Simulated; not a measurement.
# Ta2Mo: what a guessed cell relaxes into, part 4 of 4

Aim: relax a trial structure of Ta2Mo and see where it ends.

DFT PBE, scalar-relativistic, plane waves, PAW. The steps go on from the part before.

### 6 Relaxation on the finer mesh

The end of the coarse run is made exact in the group found at a tolerance of 0.06 Å and reduced to its primitive cell.

Contents of input.yaml:

```yaml
crystal:
  lattice:
    - [5.1712092201, 0.0, 0.0]
    - [0.0, 5.1712092201, 0.0]
    - [0.0, 0.0, 2.5995213259]
  atoms:
    - { symbol: Ta, position: [0.5, 0.0, 0.0] }
    - { symbol: Ta, position: [0.0, 0.5, 0.0] }
    - { symbol: Mo, position: [0.0, 0.0, 0.0] }
basis:
  ecutwfc: 420
kpoints:
  mp_grid: { grid: [10, 10, 18] }
hamiltonian:
  xc: pbe
scf:
  occupations: { method: gaussian, width: 0.1 }
output:
  forces: true
  stress: true
  eigenvalues: true
  write_density: true
  write_potential: true
  elf: true
  volumetric_format: npy
relax:
  adjacent_minimum: "off"
  f_tol: 0.01
  max_steps: 80
  cell: { stress_tol: 0.05 }
```

Command:

```bash
$ dft run input.yaml --threads 1 --pin off --max-ram 2560MiB --backend cpu --events-out ev --progress --plain --runs-dir out
```

The log of the run:

```text
Warning: RAYON_NUM_THREADS=1 ignored (pool sized by the plan → 1); use --threads N
Engine: dft, x86_64-unknown-linux-gnu
Pseudopotentials: kind: paw
Pseudopotential: Ta, paw, valence charge 13, recommended cutoff 420 eV (normal), Ta.paw
Pseudopotential: Mo, paw, valence charge 14, recommended cutoff 420 eV (normal), Mo.paw
Functional definition: PBE
  parameter kappa = 0.804
  parameter beta = 0.06672455060314922
  exchange = pbe_x(kappa = kappa, mu = beta*pi^2/3)
  correlation = pbe_c(beta = beta)
Crystal: 3 atoms, lattice volume = 69.515 Å³
Basis set: ecut = 420 eV, 1369 PW (Γ), exchange–correlation on 72×72×36 points (8 copies of the dense FFT grid, shifted against one another)
Bands: 24, of which v1, the nominal top of the filled ones, is band 20 counted from 1 (19 counted from 0)
Symmetry: 16 space group operations
Space group: P4/mmm (ITA 123), of the structure as read, at distance tolerance 4.1e-5 Å
k-points: 210 of 1800
Non-local potential: Ta, projectors of the file, l = 0: 3, l = 1: 2, l = 2: 2, l = 3: 1
Non-local potential: Mo, projectors of the file, l = 0: 3, l = 1: 2, l = 2: 2, l = 3: 1
PAW form: soft (Blöchl's): semilocal exchange-correlation on the pseudo side does not see the compensation charge
PAW one-centre angular grid: Ta, 590 points (default); XC on 64 Gauss nodes
PAW one-centre angular grid: Mo, 590 points (default); XC on 64 Gauss nodes
Initial density: superposition of atomic densities (neutral atoms: chi_scale 0, normalization atom), corrected by the library's trained network
Initial wavefunctions: pseudopotential atomic-orbital guess
Functional: x = pbe(κ = 0.804, μ = 0.2195149727645171), c = pbe(β = 0.06672455060314922)
SCF iter   1: F=—  HF=-24815.647999 eV  |F-HF|=—  |Δ(HF+E_count)|=         —  Δρ=1.18e-2  dr2=2.10e-1  ethr=1.77e-3  ⟨swp⟩=4.6  Hψ=21930  notcnv=0
preconditioner: auto → Kerker (q_TF=auto, 2.488 Å⁻¹)  [metal: Δε(μ)=0.009 eV  Ē_g=3.543 eV  σ=0.100 eV  W_gap=0.05  n_scr=14 (ndim 8)  ℏωp=17.8 eV  f_vac=0.002  D(μ)=2.57/eV (n_scr^D=14)]
SCF iter   2: F=—  HF=-24815.616738 eV  |F-HF|=—  |Δ(HF+E_count)|=   3.13e-2  Δρ=6.00e-3  dr2=4.48e-2  ethr=5.25e-4  ⟨swp⟩=1.5  Hψ=6866  notcnv=0
SCF iter   3: F=—  HF=-24815.607211 eV  |F-HF|=—  |Δ(HF+E_count)|=   9.53e-3  Δρ=2.79e-3  dr2=1.27e-2  ethr=1.12e-4  ⟨swp⟩=1.1  Hψ=5077  notcnv=0
SCF iter   4: F=—  HF=-24815.603628 eV  |F-HF|=—  |Δ(HF+E_count)|=   3.58e-3  Δρ=7.01e-4  dr2=8.42e-4  ethr=3.18e-5  ⟨swp⟩=2.0  Hψ=6147  notcnv=0
SCF iter   5: F=—  HF=-24815.603400 eV  |F-HF|=—  |Δ(HF+E_count)|=   2.28e-4  Δρ=2.58e-4  dr2=1.28e-4  ethr=2.10e-6  ⟨swp⟩=2.0  Hψ=6456  notcnv=0
SCF iter   6: F=—  HF=-24815.603392 eV  |F-HF|=—  |Δ(HF+E_count)|=   7.34e-6  Δρ=9.62e-5  dr2=1.32e-5  ethr=3.21e-7  ⟨swp⟩=2.0  Hψ=6310  notcnv=0
SCF iter   7: F=—  HF=-24815.603458 eV  |F-HF|=—  |Δ(HF+E_count)|=   6.61e-5  Δρ=1.78e-5  dr2=2.34e-7  ethr=3.31e-8  ⟨swp⟩=2.0  Hψ=6406  notcnv=0
SCF iter   8: F=-24815.603459 eV  HF=-24815.603459 eV  |F-HF|=4.72e-9  |Δ(HF+E_count)|=   2.20e-7  Δρ=3.61e-6  dr2=9.16e-9  ethr=2.50e-10  ⟨swp⟩=10.2  Hψ=33881  notcnv=0
SCF 1 converged in 8 iterations: F = -24815.603459 eV  dr2 = 9.16e-9
relax step   1: F+E_penalty+E_count = -24815.60345868 eV  Δ(F+E_penalty+E_count) = +0.000e0 eV  max|allowed force component| = 1.946e-29 eV/Å  Δτ_max = 0.0000 Å  P = -0.547 GPa  Ω = 69.515 Å³  (8 SCF iters, dr2 threshold 1.00e-7 eV, accepted)
Crystal: 3 atoms, lattice volume = 68.558 Å³
Basis set: ecut = 420 eV, 1337 PW (Γ), exchange–correlation on 72×72×36 points (8 copies of the dense FFT grid, shifted against one another)
Initial density: handed on by an earlier stage of this run
Initial wavefunctions: those handed on with the density
iter 1 solved again at ethr=1.20e-5 eV; its pass at ethr=3.10e-3 eV (dr2=4.78e-3 eV) is discarded
SCF iter   1: F=—  HF=-24815.611325 eV  |F-HF|=—  |Δ(HF+E_count)|=         —  Δρ=2.53e-3  dr2=4.93e-3  ethr=1.20e-5  ⟨swp⟩=2.3  Hψ=31999  notcnv=0
preconditioner: auto → Kerker (q_TF=auto, 2.494 Å⁻¹)  [metal: Δε(μ)=0.006 eV  Ē_g=3.546 eV  σ=0.100 eV  W_gap=0.03  n_scr=14 (ndim 8)  ℏωp=17.9 eV  f_vac=0.000  D(μ)=3.05/eV (n_scr^D=30)]
SCF iter   2: F=—  HF=-24815.610521 eV  |F-HF|=—  |Δ(HF+E_count)|=   8.04e-4  Δρ=1.36e-3  dr2=1.30e-3  ethr=1.20e-5  ⟨swp⟩=1.1  Hψ=5053  notcnv=0
SCF iter   3: F=—  HF=-24815.610204 eV  |F-HF|=—  |Δ(HF+E_count)|=   3.17e-4  Δρ=1.83e-4  dr2=2.24e-5  ethr=3.25e-6  ⟨swp⟩=2.4  Hψ=7366  notcnv=0
SCF iter   4: F=—  HF=-24815.610256 eV  |F-HF|=—  |Δ(HF+E_count)|=   5.22e-5  Δρ=4.76e-5  dr2=1.65e-6  ethr=5.61e-8  ⟨swp⟩=2.3  Hψ=7944  notcnv=0
iter 5 did not close the SCF: its close was put off for the readings that it lacked (scf_convergence_deferred on its scf_iter line)
SCF iter   5: F=-24815.610256 eV  HF=-24815.610256 eV  |F-HF|=2.55e-9  |Δ(HF+E_count)|=   6.61e-9  Δρ=1.18e-5  dr2=1.38e-7  ethr=4.12e-9  ⟨swp⟩=1.4  Hψ=5415  notcnv=0
SCF iter   6: F=-24815.610256 eV  HF=-24815.610256 eV  |F-HF|=1.93e-9  |Δ(HF+E_count)|=   2.09e-8  Δρ=3.52e-6  dr2=1.77e-8  ethr=3.46e-10  ⟨swp⟩=7.1  Hψ=31788  notcnv=0
the search or the solves at the SCF's close seem to have found levels that the self-consistency loop had missed (the run counts 1). By its estimate they hold under 1e-12 electrons; where the run keeps them, the occupations were computed again with them
SCF 2 converged in 6 iterations: F = -24815.610256 eV  dr2 = 1.77e-8
relax step   2: F+E_penalty+E_count = -24815.61025647 eV  Δ(F+E_penalty+E_count) = -6.798e-3 eV  max|allowed force component| = 4.076e-30 eV/Å  Δτ_max = 0.0000 Å  P = +0.719 GPa  Ω = 68.558 Å³  energy of the carried Pulay correction = +2.484e-4 eV  (6 SCF iters, dr2 threshold 3.00e-7 eV, accepted)
Crystal: 3 atoms, lattice volume = 69.111 Å³
Basis set: ecut = 420 eV, 1361 PW (Γ), exchange–correlation on 72×72×36 points (8 copies of the dense FFT grid, shifted against one another)
iter 1 solved again at ethr=1.17e-6 eV; its pass at ethr=3.10e-3 eV (dr2=4.67e-4 eV) is discarded
SCF iter   1: F=—  HF=-24815.613567 eV  |F-HF|=—  |Δ(HF+E_count)|=         —  Δρ=8.43e-4  dr2=4.42e-4  ethr=1.17e-6  ⟨swp⟩=2.2  Hψ=31896  notcnv=0
preconditioner: auto → Kerker (q_TF=auto, 2.491 Å⁻¹)  [metal: Δε(μ)=0.003 eV  Ē_g=3.528 eV  σ=0.100 eV  W_gap=0.02  n_scr=14 (ndim 8)  ℏωp=17.9 eV  f_vac=0.000  D(μ)=2.89/eV (n_scr^D=30)]
SCF iter   2: F=—  HF=-24815.613494 eV  |F-HF|=—  |Δ(HF+E_count)|=   7.35e-5  Δρ=4.77e-4  dr2=1.49e-4  ethr=1.10e-6  ⟨swp⟩=1.0  Hψ=5040  notcnv=0
SCF iter   3: F=—  HF=-24815.613516 eV  |F-HF|=—  |Δ(HF+E_count)|=   2.24e-5  Δρ=6.12e-5  dr2=4.20e-6  ethr=3.73e-7  ⟨swp⟩=2.2  Hψ=6802  notcnv=0
SCF iter   4: F=—  HF=-24815.613516 eV  |F-HF|=—  |Δ(HF+E_count)|=   3.71e-7  Δρ=1.82e-5  dr2=5.80e-7  ethr=1.05e-8  ⟨swp⟩=2.3  Hψ=7683  notcnv=0
iter 5 did not close the SCF: its close was put off for the readings that it lacked (scf_convergence_deferred on its scf_iter line)
SCF iter   5: F=-24815.613516 eV  HF=-24815.613516 eV  |F-HF|=1.95e-8  |Δ(HF+E_count)|=   6.82e-8  Δρ=6.61e-6  dr2=7.36e-8  ethr=1.45e-9  ⟨swp⟩=2.0  Hψ=5904  notcnv=0
SCF iter   6: F=-24815.613516 eV  HF=-24815.613516 eV  |F-HF|=7.46e-10  |Δ(HF+E_count)|=   1.21e-9  Δρ=2.42e-6  dr2=6.69e-9  ethr=1.84e-10  ⟨swp⟩=6.7  Hψ=30515  notcnv=0
SCF 3 converged in 6 iterations: F = -24815.613516 eV  dr2 = 6.69e-9
relax step   3: F+E_penalty+E_count = -24815.61351583 eV  Δ(F+E_penalty+E_count) = -3.259e-3 eV  max|allowed force component| = 2.235e-30 eV/Å  Δτ_max = 0.0000 Å  P = -0.172 GPa  Ω = 69.111 Å³  energy of the carried Pulay correction = +1.061e-4 eV  (6 SCF iters, dr2 threshold 3.00e-7 eV, accepted)
[... 12 lines left out ...]
relax step   4: F+E_penalty+E_count = -24815.61359586 eV  Δ(F+E_penalty+E_count) = -8.003e-5 eV  max|allowed force component| = 2.104e-30 eV/Å  Δτ_max = 0.0000 Å  P = +0.028 GPa  Ω = 69.008 Å³  energy of the carried Pulay correction = +1.321e-4 eV  (6 SCF iters, dr2 threshold 1.80e-7 eV, accepted)
[... 12 lines left out ...]
relax step   5: F+E_penalty+E_count = -24815.61359404 eV  Δ(F+E_penalty+E_count) = +1.820e-6 eV  max|allowed force component| = 6.442e-30 eV/Å  Δτ_max = 0.0000 Å  P = -0.000 GPa  Ω = 69.021 Å³  energy of the carried Pulay correction = +1.286e-4 eV  (6 SCF iters, accepted)
Initial wavefunctions: pseudopotential atomic-orbital guess (no wavefunctions were taken with the density)
iter 1 solved again at ethr=8.07e-9 eV; its pass at ethr=3.10e-3 eV (dr2=3.23e-6 eV) is discarded
SCF iter   1: F=—  HF=-24815.613407 eV  |F-HF|=—  |Δ(HF+E_count)|=         —  Δρ=5.77e-5  dr2=8.84e-8  ethr=8.07e-9  ⟨swp⟩=4.0  Hψ=38729  notcnv=0
SCF iter   2: F=—  HF=-24815.613474 eV  |F-HF|=—  |Δ(HF+E_count)|=   6.75e-5  Δρ=2.94e-5  dr2=2.27e-8  ethr=2.21e-10  ⟨swp⟩=2.1  Hψ=6650  notcnv=0
SCF iter   3: F=—  HF=-24815.613477 eV  |F-HF|=—  |Δ(HF+E_count)|=   3.07e-6  Δρ=7.02e-7  dr2=8.62e-11  ethr=5.68e-11  ⟨swp⟩=2.8  Hψ=8950  notcnv=0
iter 4 did not close the SCF: its close was put off for the readings that it lacked (scf_convergence_deferred on its scf_iter line)
SCF iter   4: F=-24815.613477 eV  HF=-24815.613477 eV  |F-HF|=1.09e-11  |Δ(HF+E_count)|=  2.98e-10  Δρ=1.21e-7  dr2=1.02e-11  ethr=1.00e-12  ⟨swp⟩=1.1  Hψ=5109  notcnv=0
iter 5 did not close the SCF: its close was put off for the readings that it lacked (scf_convergence_deferred on its scf_iter line)
SCF iter   5: F=-24815.613477 eV  HF=-24815.613477 eV  |F-HF|=1.82e-11  |Δ(HF+E_count)|=  1.82e-11  Δρ=3.50e-8  dr2=2.31e-12  ethr=1.00e-12  ⟨swp⟩=1.0  Hψ=5040  notcnv=0
iter 6 did not close the SCF: its close was put off for the readings that it lacked (scf_convergence_deferred on its scf_iter line)
SCF iter   6: F=-24815.613477 eV  HF=-24815.613477 eV  |F-HF|=0.00e0  |Δ(HF+E_count)|=  1.09e-11  Δρ=1.65e-8  dr2=6.18e-13  ethr=1.00e-12  ⟨swp⟩=1.0  Hψ=5040  notcnv=0
iter 7 did not close the SCF: its close was put off for the readings that it lacked (scf_convergence_deferred on its scf_iter line)
SCF iter   7: F=-24815.613477 eV  HF=-24815.613477 eV  |F-HF|=7.28e-12  |Δ(HF+E_count)|=    0.00e0  Δρ=6.38e-9  dr2=2.85e-14  ethr=1.00e-12  ⟨swp⟩=1.0  Hψ=5040  notcnv=0
SCF iter   8: F=-24815.613477 eV  HF=-24815.613477 eV  |F-HF|=1.46e-11  |Δ(HF+E_count)|=  1.09e-11  Δρ=1.35e-9  dr2=1.74e-15  ethr=1.00e-12  ⟨swp⟩=3.0  Hψ=16186  notcnv=0
SCF 6 converged in 8 iterations: F = -24815.613477 eV  dr2 = 1.74e-15
relax step   6: F+E_penalty+E_count = -24815.61347714 eV  Δ(F+E_penalty+E_count) = +1.169e-4 eV  max|allowed force component| = 4.528e-30 eV/Å  Δτ_max = 0.0000 Å  P = -0.001 GPa  Ω = 69.021 Å³  stress off target by 2.56e-3 GPa  SCF on the basis re-selected at this cell (its energy is not comparable with the rows above)  (8 SCF iters)
basis re-selected at this cell: Δ(F+E_penalty+E_count) = +1.169e-4 eV, ΔP = -0.001 GPa vs the last step (what re-selecting the basis moved, of the pressure what is left beyond the Pulay correction that the steps carried, after the strain that the cell walked since its last selection, with what the two solves' SCF thresholds leave and, on support functions, any second-order correction that the steps lacked; it is no measure of the basis error at this ecutwfc). This SCF's stress stands 2.56e-3 GPa from its target on what of the cell is left free (relax.cell.stress_tol is 5.00e-2 GPa) and its largest allowed force component is 4.53e-30 eV/Å (relax.f_tol is 1.00e-2 eV/Å): within both
SCF converged after 8 iterations
Free energy (F): -24815.613477 eV
Harris-Foulkes:  -24815.613477 eV  (|F-HF|=1.46e-11)
Internal energy: -24815.598962 eV  (E = F + TS)
E sigma→0 (E₀):  -24815.606220 eV
Entropy (-TS):   -0.014515 eV (-4.838 meV/atom)
Fermi energy:    13.821240 eV
--- Per-component energies (eV) ---
  E_band       = -496.723990
  E_kinetic    = 1171.554848
  E_local      = -3197.751341  (includes V_loc(G=0)·N_el)
  E_nonlocal   = 176.958971
  E_hartree    = 1177.787064
  E_xc         = -616.568229
  E_vxc        = -632.025597  (∫ρ·V_xc dr)
  E_paw        = -19995.563359  (= ΣΔE_a)
  E_vpaw       = -371.035348  (= ΣTr[D̂ρ^β])
  E_aug_tail   = 0.000346  (compensation charges beyond the density's cutoff)
  E_ewald      = -3532.017263
  E_smearing   = -0.014515  (= −TS)
  E_closure    = 0.000000  (closes the sum)
  Σ components = -24815.613477   (vs F -24815.613477, Δ=0.00e0)
--- Forces (eV/Å), atoms counted from 1 ---
  atom   1  Ta     0.00000000     0.00000000    -0.00000000
  atom   2  Ta     0.00000000    -0.00000000    -0.00000000
  atom   3  Mo    -0.00000000     0.00000000     0.00000000
  max |Σ_I F_I| component: 6.31e-30 eV/Å
--- Stress (GPa, compression-positive) ---
       -0.002558      -0.000000      -0.000000
       -0.000000      -0.002558      -0.000000
       -0.000000      -0.000000       0.001110
  P = ⅓ Tr σ = -0.0013 GPa (-0.013 kbar)
--- Band table (eV; the first three rows and the last of 210) ---
  k-point 0: bands = ["-54.1429", "-54.1372", "-46.6252", "-21.6770", "-21.6770", "-20.7764", "-20.7764", "-20.0652", "-19.8674", "-19.8674", "-19.6742", "-19.6419", "7.2189", "9.6569", "9.7827", "10.3333", "10.8473", "11.4951", "12.0485", "14.5770", "14.5770", "15.2801", "15.2801", "16.3311"]
  k-point 1: bands = ["-54.1387", "-54.1330", "-46.6199", "-21.6706", "-21.6706", "-20.7708", "-20.7708", "-20.1106", "-19.8633", "-19.8633", "-19.7289", "-19.6945", "7.3274", "9.7408", "9.8220", "10.4407", "10.9993", "11.6069", "12.1767", "14.0214", "14.0214", "15.6525", "15.6525", "16.3546"]
  k-point 2: bands = ["-54.1266", "-54.1209", "-46.6048", "-21.6520", "-21.6520", "-20.7544", "-20.7544", "-20.2408", "-19.8843", "-19.8515", "-19.8515", "-19.8433", "7.6323", "9.9325", "9.9374", "10.7570", "11.5009", "11.8706", "12.6298", "13.1513", "13.1513", "15.8628", "15.8628", "16.4228"]
  k-point 209: bands = ["-53.9987", "-53.9987", "-46.4524", "-21.3603", "-21.3249", "-21.3249", "-20.6862", "-20.6862", "-20.6262", "-20.5957", "-20.5584", "-20.5543", "10.7026", "11.1663", "11.1663", "11.2827", "12.7450", "13.3270", "13.5502", "13.6094", "13.6094", "14.1669", "14.8165", "15.5764"]
--- Relaxed structure (5 steps of the walk, 5 accepted, 1 SCFs on fresh bases) ---
  F+E_penalty+E_count = -24815.61347714 eV   max|allowed force component| = 4.528e-30 eV/Å   (the final SCF, on the basis selected at the relaxed cell)
  cell:  # Å, volume = 69.0215 Å³
    - [5.133163389774417, -7.115158882701842e-34, 0.0]
    - [-4.692977135399088e-34, 5.133163389774417, 0.0]
    - [0.0, 0.0, 2.619473982623536]
  atoms:
    - { symbol: Ta, position: [0.5, 3.152103818976143e-37, 0.0] }
    - { symbol: Ta, position: [1.0886881651694883e-35, 0.5, 0.0] }
    - { symbol: Mo, position: [-8.753149835772501e-36, 8.971372407855472e-37, 0.0] }
```

It took 93 s on 1 thread of Intel Xeon 6975P-C (Granite Rapids), shared host; peak memory 0.62 GiB.

Relaxation path:

```
step  energy from step 1 (eV/cell)  largest force component (eV/Å)  pressure (GPa)  volume (Å³)
   1                        0.0000                          0.0000           -0.55        69.51
   2                       -0.0068                          0.0000            0.72        68.56
   3                       -0.0101                          0.0000           -0.17        69.11
   4                       -0.0101                          0.0000            0.03        69.01
   5                       -0.0101                          0.0000            0.00        69.02
   6                       -0.0100                          0.0000            0.00        69.02
```

Step 1 is the start. Step 6 repeats the geometry before it on a plane-wave basis chosen anew for that cell, so its energy need not be comparable with the rows above.

|  | before | after | change |
| --- | --- | --- | --- |
| a (Å) | 5.171 | 5.133 | -0.7 % |
| b (Å) | 5.171 | 5.133 | -0.7 % |
| c (Å) | 2.600 | 2.619 | +0.8 % |
| volume (Å³/atom) | 23.17 | 23.01 | -0.7 % |
| shortest distance (Å) | 2.586 | 2.567 | -0.7 % |
| space group (0.01 Å) | P4/mmm | P4/mmm | same |

The run keeps the 16 symmetry operations of the start, so it could not have lowered the symmetry.

Density in a lattice plane of the grid's cell (edges 5.13 and 5.13 Å, at 0.000 of the third edge), which holds Ta and Mo.

Values in e/Å³, 12 rows by 12 columns:
```
5.79 3.80 0.95 0.42 0.90 3.32 4.36 3.32 0.90 0.42 0.95 3.80
1.64 0.95 0.38 0.25 0.29 0.76 1.31 0.76 0.29 0.25 0.38 0.95
0.54 0.42 0.25 0.17 0.14 0.14 0.16 0.14 0.14 0.17 0.25 0.42
1.53 0.90 0.29 0.14 0.09 0.07 0.06 0.07 0.09 0.14 0.29 0.90
4.37 3.32 0.76 0.14 0.07 0.05 0.04 0.05 0.07 0.14 0.76 3.32
3.10 4.36 1.31 0.16 0.06 0.04 0.03 0.04 0.06 0.16 1.31 4.36
4.37 3.32 0.76 0.14 0.07 0.05 0.04 0.05 0.07 0.14 0.76 3.32
1.53 0.90 0.29 0.14 0.09 0.07 0.06 0.07 0.09 0.14 0.29 0.90
0.54 0.42 0.25 0.17 0.14 0.14 0.16 0.14 0.14 0.17 0.25 0.42
1.64 0.95 0.38 0.25 0.29 0.76 1.31 0.76 0.29 0.25 0.38 0.95
5.79 3.80 0.95 0.42 0.90 3.32 4.36 3.32 0.90 0.42 0.95 3.80
6.38 5.79 1.64 0.54 1.53 4.37 3.10 4.37 1.53 0.54 1.64 5.79
```
Columns run along the first of these edges and rows up along the second, over one cell in 12 and 12 even steps from the bottom left corner. Atoms in the plane (fractional): Ta at (0.50, 0.00), Ta at (0.00, 0.50), Mo at (1.00, 0.00).

ELF in the same plane.

Values, 12 rows by 12 columns:
```
0.71 0.70 0.41 0.34 0.40 0.71 0.59 0.71 0.40 0.34 0.41 0.70
0.58 0.41 0.29 0.41 0.21 0.35 0.53 0.35 0.21 0.41 0.29 0.41
0.34 0.34 0.41 0.51 0.32 0.12 0.09 0.12 0.32 0.51 0.41 0.34
0.55 0.40 0.21 0.32 0.38 0.23 0.16 0.23 0.38 0.32 0.21 0.40
0.58 0.71 0.35 0.12 0.23 0.23 0.19 0.23 0.23 0.12 0.35 0.71
0.00 0.59 0.53 0.09 0.16 0.19 0.18 0.19 0.16 0.09 0.53 0.59
0.58 0.71 0.35 0.12 0.23 0.23 0.19 0.23 0.23 0.12 0.35 0.71
0.55 0.40 0.21 0.32 0.38 0.23 0.16 0.23 0.38 0.32 0.21 0.40
0.34 0.34 0.41 0.51 0.32 0.12 0.09 0.12 0.32 0.51 0.41 0.34
0.58 0.41 0.29 0.41 0.21 0.35 0.53 0.35 0.21 0.41 0.29 0.41
0.71 0.70 0.41 0.34 0.40 0.71 0.59 0.71 0.40 0.34 0.41 0.70
0.26 0.71 0.58 0.34 0.55 0.58 0.00 0.58 0.55 0.34 0.58 0.71
```
Columns run along the first of these edges and rows up along the second, over one cell in 12 and 12 even steps from the bottom left corner. Atoms in the plane (fractional): Ta at (0.50, 0.00), Ta at (0.00, 0.50), Mo at (1.00, 0.00).

Both are smooth fields of the valence electrons: close to the nuclei they are not physical.

The highest ELF values outside the cores: 0.52 between the atoms, 1.8 Å from Ta.

### 7 Summary of results

This closing draws on all 4 parts. Changes of volume or cell count from the first structure of part 1.

```
                              quantity                                                                      value
symmetry at the end (tolerance 0.05 Å)                                               space group P4/mmm (No. 123)
                     conventional cell  a = 5.133 Å, b = 5.133 Å, c = 2.619 Å, α = 90.00°, β = 90.00°, γ = 90.00°
                                volume                                                              23.01 Å³/atom
              energy over the elements                                                              +1.64 eV/atom
                       gap on the mesh                                                               none (metal)
```

The space group P4/mmm (No. 123) is kept, and the volume per atom grows by 26.0 % from the first guess. With a positive formation energy it can't be a ground state. No finished test with a distortion of lower symmetry is shown, so the end may be a saddle point. The runs treat Ta without spin-orbit coupling. Other magnetic orders were not searched.
